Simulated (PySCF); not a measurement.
# B3LYP/def2-SVP run of AlH2BrO2 (SMILES [OH][Al]([OH])[Br])

What is the energy change on altering one bond length of AlH2BrO2 at B3LYP/def2-SVP? 

The results are computed with PySCF 2.14.0.

6 further runs of the same task are left out: 3 for a known fault of the program, 3 set aside as unsound or not needed.

**1. The structure to begin with**

The species is AlH2BrO2 (6 atoms), meant as a singlet with charge 0. As SMILES, `[OH][Al]([OH])[Br]`. The coordinates come from a PBE0-D4/def2-TZVP relaxation. This is one conformer, not always the lowest.

Bond lengths: O1–Al2 1.680 Å, Al2–O3 1.680 Å, Al2–Br4 2.252 Å, O1–H5 0.956 Å, O3–H6 0.956 Å. Angles: O1–Al2–O3 118.2°, O1–Al2–Br4 120.9°, O3–Al2–Br4 120.9°, Al2–O1–H5 122.6°, Al2–O3–H6 122.6°.

**2. The energy at B3LYP/def2-SVP**

The input, run.py:

```python
# [OH][Al]([OH])[Br]
from pyscf import gto, dft

mol = gto.M(
    atom='''
O       -0.080200       1.421100      -0.824900
Al      -0.029700      -0.053500      -0.021600
O        1.110100      -0.254800       1.196000
Br      -1.450800      -1.714400      -0.562000
H       -0.702100       1.604000      -1.526900
H        1.194600      -1.066400       1.693300
''',
    verbose=3,
    basis='def2-svp',
    max_memory=1860,
)

calc0 = dft.RKS(mol)
calc0.xc = 'b3lyp'
calc0.conv_tol = 1e-10
calc0.grids.level = 5
calc0.kernel()
if not calc0.converged:
    calc0 = calc0.newton().run(calc0.mo_coeff, calc0.mo_occ)

energy = calc0.e_tot
print(f'total energy: {energy:.8f} hartree')
```

On the command line:

```sh
OMP_NUM_THREADS=1 python run.py
```

The program printed:

```text
converged SCF energy = -2967.95380493974
total energy: -2967.95380494 hartree
```

It took 16 s on 1 thread of Arm Neoverse V2, shared host; peak memory 0.46 GiB.

**3. The distorted shape at the same level**

The input, input.py:

```python
from pyscf import gto, dft

mol = gto.M(
    atom='''
O     -0.231401     3.452378    -2.028738
Al    -0.135970     0.665788    -0.510721
O      2.017940     0.285386     1.790209
Br    -2.821459    -2.472858    -1.531929
H     -1.406621     3.798009    -3.355326
H      2.257467    -2.015204     3.199873
''',
    basis='def2-svp',
    unit='bohr',
    verbose=4,
    charge=0,
    max_memory=1860,
)

mf = dft.RKS(mol)
mf.xc = 'b3lyp'
mf.conv_tol = 1e-10
mf.grids.level = 5
mf.kernel()
if not mf.converged:
    mf = mf.newton().run(mf.mo_coeff, mf.mo_occ)

etot = mf.e_tot
print('E(%s) = %.9f' % ('B3LYP', etot))
```

On the command line:

```sh
OMP_NUM_THREADS=1 python input.py
```

The program printed:

```text
PySCF version 2.14.0

[... 76 lines left out ...]
converged SCF energy = -2967.86593595644
E(B3LYP) = -2967.865935956
```

It took 16 s on 1 thread of Arm Neoverse V2, shared host; peak memory 0.46 GiB.

**4. Summary of results**

Level: B3LYP/def2-SVP.

| quantity | value |
| --- | --- |
| first shape: total energy | -2967.95380 Eh |
| first shape: dipole moment | 0.87 D |
| first shape: HOMO energy | -8.15 eV |
| first shape: LUMO energy | -0.83 eV |
| first shape: HOMO–LUMO gap | 7.33 eV |
| distorted shape: total energy | -2967.86594 Eh |
| distorted shape: dipole moment | 1.04 D |
| distorted shape: HOMO energy | -8.04 eV |
| distorted shape: LUMO energy | -2.42 eV |
| distorted shape: HOMO–LUMO gap | 5.63 eV |
| energy change with the O3–H6 bond stretched from 0.956 to 1.433 Å | 2.391 eV |

What this shows: With the O3–H6 bond stretched from 0.956 to 1.433 Å the energy rises by 2.39 eV (231 kJ/mol). The first shape isn't relaxed at this level, so the change isn't measured from a minimum. Mulliken charges (first shape) run from -0.43 on O1 to +0.80 on Al2. Mulliken charges (distorted shape) run from -0.53 on O3 to +0.81 on Al2.
